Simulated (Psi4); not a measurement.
# wB97X-V/def2-SVP run of CH5AlO2 (SMILES C[Al](O)O)

Aim: the vertical ionisation energy of CH5AlO2 at wB97X-V/def2-SVP, from 2 runs. 

The calculation is run with Psi4 1.11.

**1. The molecule**

CH5AlO2: 9 atoms, total charge 0, spin state singlet. SMILES: `C[Al](O)O`. Geometry: relaxed at PBE0-D4/def2-TZVP. This is one conformer, not always the lowest.

Bond lengths: C1–Al2 1.933 Å, Al2–O3 1.698 Å, Al2–O4 1.698 Å, C1–H5 1.093 Å, C1–H6 1.092 Å, C1–H7 1.094 Å, O3–H8 0.954 Å, O4–H9 0.955 Å. Some angles: C1–Al2–O3 118.6°, C1–Al2–O4 119.1°, O3–Al2–O4 122.3°, Al2–C1–H5 111.1°, Al2–C1–H6 111.7°, Al2–C1–H7 110.8°, Al2–O3–H8 125.6°, Al2–O4–H9 125.4°, H5–C1–H6 108.4°, H5–C1–H7 106.8°.

**2. A single-point energy at wB97X-V/def2-SVP**

Input file job.inp:

```
memory 2200 MB

molecule mol {
  0 1
  C     -0.025110     1.109820    -1.034090
  Al    -0.001290    -0.302910     0.285630
  O      0.957740    -1.672870    -0.006720
  O     -0.933740    -0.131550     1.694140
  H     -0.226970     0.712350    -2.032300
  H     -0.780650     1.863510    -0.803740
  H      0.945840     1.611200    -1.084700
  H      1.048330    -2.422320     0.577320
  H     -0.984140    -0.767250     2.404460
  symmetry c1
  no_reorient
  no_com
}

set puream true
set e_convergence 1e-09
set d_convergence 1e-08
set scf_type pk
set dft_radial_points 99
set dft_spherical_points 590

E, wfn = energy('wb97x-v/def2-SVP', return_wfn=True)
```

Launch:

```bash
$ psi4 -n 1 job.inp job.out
```

job.out:

```text
[...]
  Running in c1 symmetry.
[...]
  Nuclear repulsion =  158.332931051724785
[...]
  Multiplicity = 1
[...]
  Nalpha       = 20
  Nbeta        = 20
[...]
    Number of basis functions: 85
[...]
   @RKS iter   1:  -433.39892763737026   -8.22031e-01   1.12440e-02 DIIS/ADIIS
[...]
   @RKS iter  11:  -433.78018452753480   -1.41540e-11   6.08710e-09 DIIS
[...]
    Orbital Energies [Eh]
    ---------------------
    Doubly Occupied:
       1A    -56.039074     2A    -19.192579     3A    -19.192244
       4A    -10.248582     5A     -4.229000     6A     -2.780440
       7A     -2.775298     8A     -2.772301     9A     -1.078256
      10A     -1.068067    11A     -0.792114    12A     -0.611899
      13A     -0.590259    14A     -0.492189    15A     -0.489467
      16A     -0.462805    17A     -0.430550    18A     -0.411933
      19A     -0.408446    20A     -0.401207
[...]
  @RKS Final Energy:  -433.78018452753480
   => Energetics <=
    Nuclear Repulsion Energy =            158.3329310517247848
    One-Electron Energy =                -914.4383982094844896
    Two-Electron Energy =                 353.2111759855050650
    DFT Exchange-Correlation Energy =     -31.0503652403785182
    Empirical Dispersion Energy =           0.0000000000000000
    VV10 Nonlocal Energy =                  0.1644718850983525
    Total Energy =                       -433.7801845275348001
[...]
 Multipole Moments:
 ------------------------------------------------------------------------------------
     Multipole            Electronic (a.u.)      Nuclear  (a.u.)        Total (a.u.)
 ------------------------------------------------------------------------------------
 L = 1.  Multiply by 2.5417464519 to convert [e a0] to [Debye]
 Dipole X            :         -0.0261866            0.0509848            0.0247982
 Dipole Y            :         19.6642857          -20.2517791           -0.5874935
 Dipole Z            :        -18.4803694           19.0277468            0.5473774
 Magnitude           :                                                    0.8033589
[...]
```

It took 3.5 min on 1 thread of Intel Xeon Platinum 8259CL at 2.50GHz (Skylake/Cascade Lake), shared host; peak memory 1.3 GiB.

**3. The doublet cation at the same level**

Input file ch5alo2.py:

```python
import psi4

psi4.set_memory('2200 MB')
psi4.set_num_threads(1)
psi4.core.set_output_file('ch5alo2.out', False)

geom = psi4.geometry("""
1 2
C     -0.04745102     2.09725585    -1.95414689
Al    -0.00243775    -0.57241694     0.53976247
O      1.80986630    -3.16126614    -0.01269896
O     -1.76451287    -0.24859347     3.20146062
H     -0.42891114     1.34614640    -3.84049040
H     -1.47521470     3.52152353    -1.51884848
H      1.78737856     3.04472673    -2.04978593
H      1.98105659    -4.57752139     1.09097669
H     -1.85975507    -1.44989237     4.54377088
units au
symmetry c1
""")

psi4.set_options({
    'basis': 'def2-SVP',
    'reference': 'uks',
    'puream': True,
    'e_convergence': 1e-09,
    'd_convergence': 1e-08,
    'scf_type': 'pk',
    'dft_radial_points': 99,
    'dft_spherical_points': 590,
    'maxiter': 100,
})

e_tot, wfn = psi4.energy('WB97X-V', molecule=geom, return_wfn=True)
print(f'total energy {e_tot:.8f} hartree = {e_tot * 27.211386:.5f} eV')
for k, v in sorted(psi4.core.scalar_variables().items()):
    print(f'{k:45s} {v:18.10f}')
```

Launch:

```bash
$ python ch5alo2.py
```

ch5alo2.out:

```text
[...]
  Running in c1 symmetry.
[...]
  Nuclear repulsion =  158.332931051977283
[...]
  Multiplicity = 2
[...]
  Nalpha       = 20
  Nbeta        = 19
[...]
    Number of basis functions: 85
[...]
   @UKS iter   1:  -433.08364171228476   -5.06746e-01   9.89822e-03 ADIIS/DIIS
[...]
   @UKS iter  43:  -433.37152778227971    5.51381e-11   4.88271e-09 DIIS
[...]
   @S^2 Observed:                7.531278981E-01
[...]
    Orbital Energies [Eh]
    ---------------------
    Alpha Occupied:
       1A    -56.331794     2A    -19.401967     3A    -19.392340
       4A    -10.594204     5A     -4.516371     6A     -3.065502
       7A     -3.064883     8A     -3.059432     9A     -1.281231
      10A     -1.266314    11A     -1.127761    12A     -0.835036
      13A     -0.813480    14A     -0.804419    15A     -0.785031
      16A     -0.753727    17A     -0.661190    18A     -0.631882
      19A     -0.610555    20A     -0.606255
    Alpha Virtual:
      21A     -0.127711    22A     -0.114414    23A     -0.040170
      24A     -0.035319    25A     -0.008124    26A      0.003720
[...]
  @UKS Final Energy:  -433.37152778227971
   => Energetics <=
    Nuclear Repulsion Energy =            158.3329310519772832
    One-Electron Energy =                -904.3289006585532661
    Two-Electron Energy =                 343.3418292643563063
    DFT Exchange-Correlation Energy =     -30.8791868946012329
    Empirical Dispersion Energy =           0.0000000000000000
    VV10 Nonlocal Energy =                  0.1617994545411592
    Total Energy =                       -433.3715277822797134
[...]
 Multipole Moments:
 ------------------------------------------------------------------------------------
     Multipole            Electronic (a.u.)      Nuclear  (a.u.)        Total (a.u.)
 ------------------------------------------------------------------------------------
 L = 1.  Multiply by 2.5417464519 to convert [e a0] to [Debye]
 Dipole X            :         -0.0482196            0.0010824           -0.0471371
 Dipole Y            :         -1.2525205            2.3336815            1.0811610
 Dipole Z            :          1.2524252           -2.1954114           -0.9429862
 Magnitude           :                                                    1.4353933
[...]
```

The script printed:

```text
total energy -433.37152778 hartree = -11792.63992 eV
CURRENT ENERGY                                   -433.3715277823
CURRENT REFERENCE ENERGY                         -433.3715277823
DD SOLVATION ENERGY                                 0.0000000000
DFT FUNCTIONAL TOTAL ENERGY                      -433.3715277823
DFT TOTAL ENERGY                                 -433.3715277823
DFT VV10 ENERGY                                     0.1617994545
DFT XC ENERGY                                     -30.8791868946
GRID ELECTRONS ALPHA                               20.0000000022
GRID ELECTRONS BETA                                19.0000000169
GRID ELECTRONS TOTAL                               39.0000000191
NUCLEAR REPULSION ENERGY                          158.3329310520
ONE-ELECTRON ENERGY                              -904.3289006586
PCM POLARIZATION ENERGY                             0.0000000000
PE ENERGY                                           0.0000000000
SCF ITERATION ENERGY                             -433.3715277823
SCF ITERATIONS                                     43.0000000000
SCF TOTAL ENERGY                                 -433.3715277823
TWO-ELECTRON ENERGY                               343.3418292644
XC GRID RADIAL POINTS                              99.0000000000
XC GRID SPHERICAL POINTS                          590.0000000000
XC GRID TOTAL POINTS                           500652.0000000000
```

Run time: 14 min. Hardware: 1 thread of Intel Xeon Platinum 8259CL at 2.50GHz (Skylake/Cascade Lake), shared host; peak memory 1.3 GiB.

**4. What came out**

At wB97X-V/def2-SVP:

```
                                          quantity          value
                     singlet CH5AlO2: total energy  -433.78018 Eh
                    singlet CH5AlO2: dipole moment         2.04 D
                      singlet CH5AlO2: HOMO energy      -10.92 eV
                      singlet CH5AlO2: LUMO energy        2.13 eV
                    singlet CH5AlO2: HOMO–LUMO gap       13.04 eV
                      doublet cation: total energy  -433.37153 Eh
doublet cation: HOMO energy (highest over α and β)      -16.46 eV
 doublet cation: LUMO energy (lowest over α and β)      -11.36 eV
                              doublet cation: ⟨S²⟩          0.753
vertical ionisation energy (to the doublet cation)      11.120 eV
```

**Reading.** Removing an electron at fixed nuclei costs 11.12 eV (1073 kJ/mol). −ε(HOMO) before ionisation, 10.92 eV, is 0.20 eV below this ionisation energy.
